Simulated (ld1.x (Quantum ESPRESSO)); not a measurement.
# An RRKJ potential for Hg, from input to tests, part 2 of 2

Do these settings give a usable potential? It is generated, then checked for transferability, scattering, ghosts and hardness.

ld1.x (Quantum ESPRESSO) 7.5; LDA (PZ), scalar-relativistic. Earlier steps stand in the parts before.

## Step 3: Configuration tests

Input file Hg.test.in:

```
 &input
   title='Hg', zed=80., rel=1, dft='PZ', iswitch=2,
   config='[Xe] 4f14 5d10 6s1.75 6p0.25'
 /
 &test
   file_pseudo='Hg.UPF', nconf=10,
   configts(1)='4f14 5s2 5p6 5d10 6s1.75 6p0.25',
   configts(2)='4f14 5s2 5p6 5d10 6s2 6p0',
   configts(3)='4f14 5s2 5p6 5d10 6s1 6p0',
   configts(4)='4f14 5s2 5p6 5d10 6s0 6p0',
   configts(5)='4f14 5s2 5p6 5d10 6s1 6p1',
   configts(6)='4f14 5s2 5p6 5d9 6s2 6p0',
   configts(7)='4f14 5s2 5p6 5d9 6s2 6p1',
   configts(8)='4f14 5s1 5p6 5d10 6s2 6p0',
   configts(9)='4f14 5s2 5p6 5d10 6s1.75 6p0.25', lsdts(9)=1,
   configts(10)='4f14 5s2 5p6 5d10 6s1 6p0', lsdts(10)=1
 /
```

Command:

```
$ ld1.x < Hg.test.in > Hg.test.out
```

Hg.test.out, the pseudopotential blocks, each with the warnings that came before it:

```text
     Warning: n=4, l=3 expected 0 nodes, found 1
     ---------------------- Testing the pseudopotential ----------------------

     Hg
     scalar relativistic calculation

     atomic number is 80.00   valence charge is 34.00
     dft =PZ   lsd =0 sic =0 latt =0  beta=0.20 tr2=1.0E-14
     mesh =1279 r(mesh) =  98.78773 xmin = -7.00 dx = 0.01250

     n l     nl             e AE (Ry)        e PS (Ry)    De AE-PS (Ry)
     4 3     4F   1(14.00)       -7.12404       -7.12404        0.00000
     1 0     5S   1( 2.00)       -8.75786       -8.75785       -0.00000
     2 1     5P   1( 6.00)       -4.95084       -4.95085        0.00002
     3 2     5D   1(10.00)       -0.78229       -0.78230        0.00001
     2 0     6S   1( 1.75)       -0.55618       -0.69891        0.14273  !
     3 1     6P   1( 0.25)       -0.11230       -0.11572        0.00342

     eps = 9.3E-15  iter = 30

     Etot =  -39223.853775 Ry,  -19611.926887 Ha, -533667.717559 eV
     Etotps = -1192.658571 Ry,    -596.329285 Ha,  -16226.946517 eV

     Ekin =     960.634241 Ry,     480.317121 Ha,   13070.094692 eV
     Encl =   -2328.584108 Ry,   -1164.292054 Ha,  -31682.000778 eV
     Ehrt =    1060.877990 Ry,     530.438995 Ha,   14433.980378 eV
     Ecxc =     -76.200293 Ry,     -38.100146 Ha,   -1036.757800 eV
     Epseu=    -809.386402 Ry,    -404.693201 Ha,  -11012.263009 eV

     ---------------------- End of pseudopotential test ----------------------

     ---------------------- Testing the pseudopotential ----------------------

     Hg
     scalar relativistic calculation

     atomic number is 80.00   valence charge is 34.00
     dft =PZ   lsd =0 sic =0 latt =0  beta=0.20 tr2=1.0E-14
     mesh =1279 r(mesh) =  98.78773 xmin = -7.00 dx = 0.01250

     n l     nl             e AE (Ry)        e PS (Ry)    De AE-PS (Ry)
     4 3     4F   1(14.00)       -7.08046       -7.06067       -0.01979  !
     1 0     5S   1( 2.00)       -8.71399       -8.69959       -0.01440  !
     2 1     5P   1( 6.00)       -4.90676       -4.89424       -0.01252  !
     3 2     5D   1(10.00)       -0.74000       -0.72993       -0.01007  !
     2 0     6S   1( 2.00)       -0.52439       -0.65715        0.13276  !
     3 1     6P   1( 0.00)       -0.08736       -0.08478       -0.00258

     eps = 5.0E-15  iter = 29

     Etot =  -39223.963748 Ry,  -19611.981874 Ha, -533669.213822 eV
     Etotps = -1192.802805 Ry,    -596.401403 Ha,  -16228.908924 eV
     dEtot_ae =      -0.109973 Ry
     dEtot_ps =      -0.144234 Ry,   Delta E=       0.034261 Ry

     Ekin =     960.417632 Ry,     480.208816 Ha,   13067.147565 eV
     Encl =   -2330.510685 Ry,   -1165.255343 Ha,  -31708.213203 eV
     Ehrt =    1062.852635 Ry,     531.426318 Ha,   14460.846789 eV
     Ecxc =     -76.283077 Ry,     -38.141539 Ha,   -1037.884141 eV
     Epseu=    -809.279309 Ry,    -404.639655 Ha,  -11010.805934 eV

     ---------------------- End of pseudopotential test ----------------------

     ---------------------- Testing the pseudopotential ----------------------

     Hg
     scalar relativistic calculation

     atomic number is 80.00   valence charge is 34.00
     dft =PZ   lsd =0 sic =0 latt =0  beta=0.20 tr2=1.0E-14
     mesh =1279 r(mesh) =  98.78773 xmin = -7.00 dx = 0.01250

     n l     nl             e AE (Ry)        e PS (Ry)    De AE-PS (Ry)
     4 3     4F   1(14.00)       -7.75010       -7.82379        0.07369  !
     1 0     5S   1( 2.00)       -9.38540       -9.44183        0.05643  !
     2 1     5P   1( 6.00)       -5.57991       -5.63030        0.05040  !
     3 2     5D   1(10.00)       -1.40385       -1.44599        0.04214  !
     2 0     6S   1( 1.00)       -1.11066       -1.30513        0.19447  !
     3 1     6P   1( 0.00)       -0.56438       -0.58576        0.02139  !

     eps = 3.5E-15  iter = 31

     Etot =  -39223.151752 Ry,  -19611.575876 Ha, -533658.166050 eV
     Etotps = -1191.827348 Ry,    -595.913674 Ha,  -16215.637153 eV
     dEtot_ae =       0.702023 Ry
     dEtot_ps =       0.831223 Ry,   Delta E=      -0.129200 Ry

     Ekin =     961.111577 Ry,     480.555789 Ha,   13076.589174 eV
     Encl =   -2305.535260 Ry,   -1152.767630 Ha,  -31368.405228 eV
     Ehrt =    1037.950753 Ry,     518.975376 Ha,   14122.039415 eV
     Ecxc =     -75.659586 Ry,     -37.829793 Ha,   -1029.401112 eV
     Epseu=    -809.694832 Ry,    -404.847416 Ha,  -11016.459402 eV

     ---------------------- End of pseudopotential test ----------------------

     ---------------------- Testing the pseudopotential ----------------------

     Hg
     scalar relativistic calculation

     atomic number is 80.00   valence charge is 34.00
     dft =PZ   lsd =0 sic =0 latt =0  beta=0.20 tr2=1.0E-14
     mesh =1279 r(mesh) =  98.78773 xmin = -7.00 dx = 0.01250

     n l     nl             e AE (Ry)        e PS (Ry)    De AE-PS (Ry)
     4 3     4F   1(14.00)       -8.49777       -8.68652        0.18875  !
     1 0     5S   1( 2.00)      -10.13340      -10.27317        0.13977  !
     2 1     5P   1( 6.00)       -6.32868       -6.45077        0.12209  !
     3 2     5D   1(10.00)       -2.13676       -2.23634        0.09958  !
     2 0     6S   1( 0.00)       -1.74819       -2.01379        0.26561  !
     3 1     6P   1( 0.00)       -1.10718       -1.16135        0.05417  !

     eps = 6.4E-15  iter = 29

     Etot =  -39221.726158 Ry,  -19610.863079 Ha, -533638.769860 eV
     Etotps = -1190.172412 Ry,    -595.086206 Ha,  -16193.120601 eV
     dEtot_ae =       2.127617 Ry
     dEtot_ps =       2.486159 Ry,   Delta E=      -0.358542 Ry

     Ekin =     961.819300 Ry,     480.909650 Ha,   13086.218235 eV
     Encl =   -2277.521727 Ry,   -1138.760864 Ha,  -30987.261700 eV
     Ehrt =    1010.815418 Ry,     505.407709 Ha,   13752.844387 eV
     Ecxc =     -74.948667 Ry,     -37.474334 Ha,   -1019.728568 eV
     Epseu=    -810.336736 Ry,    -405.168368 Ha,  -11025.192955 eV

     ---------------------- End of pseudopotential test ----------------------

     ---------------------- Testing the pseudopotential ----------------------

     Hg
     scalar relativistic calculation

     atomic number is 80.00   valence charge is 34.00
     dft =PZ   lsd =0 sic =0 latt =0  beta=0.20 tr2=1.0E-14
     mesh =1279 r(mesh) =  98.78773 xmin = -7.00 dx = 0.01250

     n l     nl             e AE (Ry)        e PS (Ry)    De AE-PS (Ry)
     4 3     4F   1(14.00)       -7.24194       -7.30177        0.05982  !
     1 0     5S   1( 2.00)       -8.87647       -8.91860        0.04213  !
     2 1     5P   1( 6.00)       -5.06994       -5.10588        0.03593  !
     3 2     5D   1(10.00)       -0.89573       -0.92370        0.02798  !
     2 0     6S   1( 1.00)       -0.63887       -0.80881        0.16994  !
     3 1     6P   1( 1.00)       -0.16782       -0.18117        0.01335  !

     eps = 7.3E-15  iter = 24

     Etot =  -39223.510779 Ry,  -19611.755390 Ha, -533663.050868 eV
     Etotps = -1192.204573 Ry,    -596.102287 Ha,  -16220.769561 eV
     dEtot_ae =       0.342995 Ry
     dEtot_ps =       0.453998 Ry,   Delta E=      -0.111002 Ry

     Ekin =     961.333308 Ry,     480.666654 Ha,   13079.605973 eV
     Encl =   -2323.277851 Ry,   -1161.638926 Ha,  -31609.805485 eV
     Ehrt =    1055.461413 Ry,     527.730706 Ha,   14360.284083 eV
     Ecxc =     -75.973466 Ry,     -37.986733 Ha,   -1033.671662 eV
     Epseu=    -809.747976 Ry,    -404.873988 Ha,  -11017.182470 eV

     ---------------------- End of pseudopotential test ----------------------

     ---------------------- Testing the pseudopotential ----------------------

     Hg
     scalar relativistic calculation

     atomic number is 80.00   valence charge is 34.00
     dft =PZ   lsd =0 sic =0 latt =0  beta=0.20 tr2=1.0E-14
     mesh =1279 r(mesh) =  98.78773 xmin = -7.00 dx = 0.01250

     n l     nl             e AE (Ry)        e PS (Ry)    De AE-PS (Ry)
     4 3     4F   1(14.00)       -8.02362       -7.98373       -0.03990  !
     1 0     5S   1( 2.00)       -9.64441       -9.62670       -0.01771  !
     2 1     5P   1( 6.00)       -5.82335       -5.81310       -0.01025  !
     3 2     5D   1( 9.00)       -1.59316       -1.59003       -0.00312
     2 0     6S   1( 2.00)       -1.19643       -1.38000        0.18357  !
     3 1     6P   1( 0.00)       -0.61483       -0.62273        0.00790  !

     eps = 4.7E-15  iter = 34

     Etot =  -39222.807445 Ry,  -19611.403723 Ha, -533653.481521 eV
     Etotps = -1191.652250 Ry,    -595.826125 Ha,  -16213.254827 eV
     dEtot_ae =       1.046329 Ry
     dEtot_ps =       1.006321 Ry,   Delta E=       0.040009 Ry

     Ekin =     958.573739 Ry,     479.286869 Ha,   13042.060123 eV
     Encl =   -2298.248781 Ry,   -1149.124390 Ha,  -31269.267628 eV
     Ehrt =    1032.678747 Ry,     516.339374 Ha,   14050.310127 eV
     Ecxc =     -75.390314 Ry,     -37.695157 Ha,   -1025.737473 eV
     Epseu=    -809.265642 Ry,    -404.632821 Ha,  -11010.619977 eV

     ---------------------- End of pseudopotential test ----------------------

     ---------------------- Testing the pseudopotential ----------------------

     Hg
     scalar relativistic calculation

     atomic number is 80.00   valence charge is 34.00
     dft =PZ   lsd =0 sic =0 latt =0  beta=0.20 tr2=1.0E-14
     mesh =1279 r(mesh) =  98.78773 xmin = -7.00 dx = 0.01250

     n l     nl             e AE (Ry)        e PS (Ry)    De AE-PS (Ry)
     4 3     4F   1(14.00)       -7.49098       -7.44612       -0.04486  !
     1 0     5S   1( 2.00)       -9.11155       -9.08657       -0.02498  !
     2 1     5P   1( 6.00)       -5.28993       -5.27159       -0.01833  !
     3 2     5D   1( 9.00)       -1.06218       -1.05062       -0.01156  !
     2 0     6S   1( 2.00)       -0.70148       -0.86628        0.16480  !
     3 1     6P   1( 1.00)       -0.19009       -0.19672        0.00663  !

     eps = 1.7E-15  iter = 27

     Etot =  -39223.202618 Ry,  -19611.601309 Ha, -533658.858124 eV
     Etotps = -1192.055307 Ry,    -596.027653 Ha,  -16218.738692 eV
     dEtot_ae =       0.651157 Ry
     dEtot_ps =       0.603264 Ry,   Delta E=       0.047892 Ry

     Ekin =     958.895136 Ry,     479.447568 Ha,   13046.432954 eV
     Encl =   -2316.595652 Ry,   -1158.297826 Ha,  -31518.889535 eV
     Ehrt =    1050.726149 Ry,     525.363075 Ha,   14295.857542 eV
     Ecxc =     -75.733851 Ry,     -37.866925 Ha,   -1030.411530 eV
     Epseu=    -809.347089 Ry,    -404.673545 Ha,  -11011.728124 eV

     ---------------------- End of pseudopotential test ----------------------

     ---------------------- Testing the pseudopotential ----------------------

     Hg
     scalar relativistic calculation

     atomic number is 80.00   valence charge is 34.00
     dft =PZ   lsd =0 sic =0 latt =0  beta=0.20 tr2=1.0E-14
     mesh =1279 r(mesh) =  98.78773 xmin = -7.00 dx = 0.01250

     n l     nl             e AE (Ry)        e PS (Ry)    De AE-PS (Ry)
     4 3     4F   1(14.00)       -8.32424       -8.33925        0.01502  !
     1 0     5S   1( 1.00)       -9.83855       -9.83460       -0.00395
     2 1     5P   1( 6.00)       -5.97859       -5.96148       -0.01711  !
     3 2     5D   1(10.00)       -1.67717       -1.66328       -0.01388  !
     2 0     6S   1( 2.00)       -1.20932       -1.41406        0.20474  !
     3 1     6P   1( 0.00)       -0.61842       -0.62487        0.00646  !

     eps = 8.4E-15  iter = 30

     Etot =  -39214.707597 Ry,  -19607.353798 Ha, -533543.277470 eV
     Etotps = -1183.548181 Ry,    -591.774091 Ha,  -16102.993350 eV
     dEtot_ae =       9.146178 Ry
     dEtot_ps =       9.110390 Ry,   Delta E=       0.035788 Ry

     Ekin =     967.171095 Ry,     483.585547 Ha,   13159.033110 eV
     Encl =   -2289.623622 Ry,   -1144.811811 Ha,  -31151.916365 eV
     Ehrt =    1025.578662 Ry,     512.789331 Ha,   13953.708542 eV
     Ecxc =     -74.912955 Ry,     -37.456477 Ha,   -1019.242675 eV
     Epseu=    -811.761361 Ry,    -405.880680 Ha,  -11044.575962 eV

     ---------------------- End of pseudopotential test ----------------------

     ---------------------- Testing the pseudopotential ----------------------

     Hg
     scalar relativistic calculation

     atomic number is 80.00   valence charge is 34.00
     dft =PZ   lsd =1 sic =0 latt =0  beta=0.20 tr2=1.0E-14
     mesh =1279 r(mesh) =  98.78773 xmin = -7.00 dx = 0.01250

     n l     nl             e AE (Ry)        e PS (Ry)    De AE-PS (Ry)
     4 3     4F   1( 7.00)       -7.12334       -7.12453        0.00120
     1 0     5S   1( 1.00)       -8.75729       -8.75780        0.00051
     2 1     5P   1( 3.00)       -4.95053       -4.95092        0.00039
     3 2     5D   1( 5.00)       -0.78421       -0.78469        0.00048
     2 0     6S   1( 1.00)       -0.56329       -0.70553        0.14224  !
     3 1     6P   1( 0.25)       -0.11897       -0.12242        0.00345
     4 3     4F   2( 7.00)       -7.12287       -7.12186       -0.00102
     1 0     5S   2( 1.00)       -8.75658       -8.75621       -0.00038
     2 1     5P   2( 3.00)       -4.94933       -4.94909       -0.00024
     3 2     5D   2( 5.00)       -0.77856       -0.77820       -0.00036
     2 0     6S   2( 0.75)       -0.54716       -0.69049        0.14334  !
     3 1     6P   2( 0.00)       -0.10348       -0.10670        0.00322

     eps = 7.5E-16  iter = 27

     Etot =  -39223.855737 Ry,  -19611.927869 Ha, -533667.744262 eV
     Etotps = -1192.660470 Ry,    -596.330235 Ha,  -16226.972362 eV
     dEtot_ae =      -0.001963 Ry
     dEtot_ps =      -0.001900 Ry,   Delta E=      -0.000063 Ry

     Ekin =     960.636526 Ry,     480.318263 Ha,   13070.125781 eV
     Encl =   -2328.613478 Ry,   -1164.306739 Ha,  -31682.400388 eV
     Ehrt =    1060.906253 Ry,     530.453126 Ha,   14434.364908 eV
     Ecxc =     -76.203183 Ry,     -38.101591 Ha,   -1036.797123 eV
     Epseu=    -809.386588 Ry,    -404.693294 Ha,  -11012.265540 eV

     ---------------------- End of pseudopotential test ----------------------

     ---------------------- Testing the pseudopotential ----------------------

     Hg
     scalar relativistic calculation

     atomic number is 80.00   valence charge is 34.00
     dft =PZ   lsd =1 sic =0 latt =0  beta=0.20 tr2=1.0E-14
     mesh =1279 r(mesh) =  98.78773 xmin = -7.00 dx = 0.01250

     n l     nl             e AE (Ry)        e PS (Ry)    De AE-PS (Ry)
     4 3     4F   1( 7.00)       -7.74919       -7.82837        0.07918  !
     1 0     5S   1( 1.00)       -9.38523       -9.44421        0.05898  !
     2 1     5P   1( 3.00)       -5.58089       -5.63313        0.05224  !
     3 2     5D   1( 5.00)       -1.41217       -1.45614        0.04397  !
     2 0     6S   1( 1.00)       -1.13196       -1.32537        0.19341  !
     3 1     6P   1( 0.00)       -0.58261       -0.60211        0.01951  !
     4 3     4F   2( 7.00)       -7.74740       -7.81688        0.06949  !
     1 0     5S   2( 1.00)       -9.38224       -9.43710        0.05486  !
     2 1     5P   2( 3.00)       -5.57570       -5.62517        0.04947  !
     3 2     5D   2( 5.00)       -1.39213       -1.43323        0.04110  !
     2 0     6S   2( 0.00)       -1.08410       -1.28114        0.19704  !
     3 1     6P   2( 0.00)       -0.54062       -0.56565        0.02503  !

     eps = 4.1E-15  iter = 26

     Etot =  -39223.163589 Ry,  -19611.581794 Ha, -533658.327099 eV
     Etotps = -1191.838338 Ry,    -595.919169 Ha,  -16215.786681 eV
     dEtot_ae =       0.690186 Ry
     dEtot_ps =       0.820233 Ry,   Delta E=      -0.130047 Ry

     Ekin =     961.121683 Ry,     480.560841 Ha,   13076.726667 eV
     Encl =   -2305.578592 Ry,   -1152.789296 Ha,  -31368.994799 eV
     Ehrt =    1037.985542 Ry,     518.992771 Ha,   14122.512752 eV
     Ecxc =     -75.672775 Ry,     -37.836387 Ha,   -1029.580549 eV
     Epseu=    -809.694196 Ry,    -404.847098 Ha,  -11016.450752 eV

     ---------------------- End of pseudopotential test ----------------------
```

The tests as a table, with energies relative to 4f14 5s2 5p6 5d10 6s1.75 6p0.25. Spin-polarised rows fill open shells by Hund's rule and count from the unpolarised reference.

| valence configuration | charge | ΔE all-electron (eV) | error AE − PS (meV) |
| --- | --- | --- | --- |
| 4f14 5s2 5p6 5d10 6s2 6p0 | 0 | -1.496 | +466 |
| 4f14 5s2 5p6 5d10 6s1 6p0 | +1 | 9.552 | -1758 |
| 4f14 5s2 5p6 5d10 6s0 6p0 | +2 | 28.948 | -4878 |
| 4f14 5s2 5p6 5d10 6s1 6p1 | 0 | 4.667 | -1510 |
| 4f14 5s2 5p6 5d9 6s2 6p0 | +1 | 14.236 | +544 |
| 4f14 5s2 5p6 5d9 6s2 6p1 | 0 | 8.859 | +652 |
| 4f14 5s1 5p6 5d10 6s2 6p0 | +1 | 124.440 | +487 |
| 4f14 5s2 5p6 5d10 6s1.75 6p0.25 (spin-polarised) | 0 | -0.027 | -0.9 |
| 4f14 5s2 5p6 5d10 6s1 6p0 (spin-polarised) | +1 | 9.390 | -1769 |

## Step 4: Scattering by logarithmic derivatives

Taken from the files of the generation run. The phase is arctan(r·u′/u) with u = r·R, unwrapped, with energies in Ry. A pole is an energy at which the radial function vanishes at the test radius. The pseudo phase is shifted by a multiple of π to meet the all-electron one at the reference energy. Levels narrower than the energy grid can be missing from the poles. The last column is the largest difference on the grid between −1 and +1 Ry.

```tsv
channel	radius (bohr)	reference (Ry)	poles AE	poles PS	window around the reference with phases within 0.05 rad (Ry)	largest difference near zero (rad)
s	1.49	-8.76	-7.71	-7.73	below -2.4	0.472
p	1.49	-4.95	-2.93	-2.95	below 4.0	0.012
d	1.49	-0.78	3.48	3.46	the whole range	0.000
f	1.49	-7.12	-7.06	-7.06	below 2.6	0.006
```

Phases (rad) along the scan:

```tsv
E (Ry)	s AE	s PS	d AE	d PS
-11.00	1.126	1.116	1.346	1.346
-10.52	1.007	0.993	1.340	1.339
-10.04	0.730	0.707	1.333	1.332
-9.56	-0.093	-0.120	1.325	1.324
-9.08	-1.038	-1.040	1.316	1.315
-8.60	-1.369	-1.370	1.306	1.306
-8.12	-1.505	-1.507	1.295	1.295
-7.64	-1.579	-1.582	1.282	1.282
-7.16	-1.626	-1.631	1.268	1.268
-6.68	-1.660	-1.667	1.252	1.251
-6.20	-1.686	-1.696	1.232	1.232
-5.72	-1.709	-1.720	1.209	1.208
-5.24	-1.728	-1.742	1.181	1.180
-4.76	-1.746	-1.764	1.145	1.145
-4.28	-1.764	-1.785	1.100	1.099
-3.80	-1.781	-1.807	1.040	1.039
-3.32	-1.798	-1.831	0.956	0.955
-2.84	-1.816	-1.857	0.833	0.832
-2.36	-1.835	-1.887	0.641	0.641
-1.88	-1.856	-1.922	0.335	0.334
-1.40	-1.879	-1.965	-0.111	-0.111
-0.92	-1.905	-2.018	-0.575	-0.575
-0.44	-1.935	-2.088	-0.912	-0.912
0.04	-1.969	-2.185	-1.124	-1.124
0.52	-2.010	-2.323	-1.259	-1.259
1.00	-2.060	-2.532	-1.351	-1.351
1.48	-2.122	-2.847	-1.417	-1.417
1.96	-2.201	-3.263	-1.467	-1.467
2.44	-2.305	-3.673	-1.506	-1.507
2.92	-2.443	-3.976	-1.539	-1.540
3.40	-2.629	-4.177	-1.567	-1.567
3.88	-2.872	-4.310	-1.591	-1.592
4.36	-3.163	-4.403	-1.613	-1.613
4.84	-3.463	-4.471	-1.633	-1.634
```

## Step 5: Plane-wave convergence, by spherical Bessel functions

This step uses the generator's waves and projectors in a separate script. Basis: spherical Bessel functions vanishing at 20 bohr, q² up to the cutoff; potential fixed at the reference.

All-electron valence levels (Ry): 5p -4.9508, 6p -0.1123, 5d -0.7823, 4f -7.1240, 5s -8.7579, 6s -0.5562. The lowest levels of each channel (Ry) by cutoff; the last column sums, over occupied levels, occupation times the distance from the level at 400 Ry. A positive value at high cutoff is not a bound level.

```tsv
cutoff (Ry)	p #1	p #2	d #1	f #1	s #1	s #2	Σ f·Δε (mRy)
8	-3.0439	-0.0404	0.0000	0.1011	-8.1314	-0.4862	122052.7
18	-4.4726	-0.0955	-0.5081	0.1011	-8.3750	-0.6657	107585.9
35	-4.5850	-0.1039	-0.7576	0.1011	-8.6727	-0.6770	103798.1
55	-4.8250	-0.1109	-0.7653	0.1011	-8.7371	-0.6960	102116.8
90	-4.9489	-0.1156	-0.7810	0.1011	-8.7544	-0.6977	101178.3
140	-4.9507	-0.1157	-0.7823	-2.4616	-8.7574	-0.6989	65268.8
230	-4.9509	-0.1157	-0.7824	-7.0986	-8.7579	-0.6989	348.4
400	-4.9510	-0.1157	-0.7824	-7.1234	-8.7579	-0.6989	0.0
```

The sum stays within 10 mRy only somewhere over 300 Ry and within 1 mRy only somewhere over 300 Ry. The sum leaves out empty levels, which can need more. Ghost test: no level below the all-electron spectrum of its channel (p, d, f, s tested).

## Step 6: What came out

This closing draws on all 2 parts.

| quantity | value |
| --- | --- |
| cutoffs for 10 and 1 mRy, occupied levels | over 300 Ry and over 300 Ry |
| bound ghosts | none found |
| largest miss of a reference level | 1942 meV (6s) |
| largest test error (AE − PS), unpolarised tests | -4878 meV, for 4f14 5s2 5p6 5d10 6s0 6p0 |
| largest phase difference near zero energy, channels read | 0.472 rad |

Already in the reference configuration the 6s level is off by 1942 meV; it has no partial wave or projector of its own. The worst unpolarised test, 4f14 5s2 5p6 5d10 6s0 6p0, is off by 4878 meV on 28.9 eV; by total energies transferability rates as poor. It counts as very hard, with over 300 Ry needed at the looser tolerance. The slowest occupied level is 4f: taken alone it needs over 300 Ry to come within 1 mRy, against 110 Ry for 5s. The Bessel-basis test finds no level below the valence levels. Near zero energy the largest phase difference among the channels read is 0.47 rad, in the s channel. All of this concerns the isolated atom, not yet a solid.

Time and hardware: the run behind this took 3 s of wall time on one thread (processor not recorded).
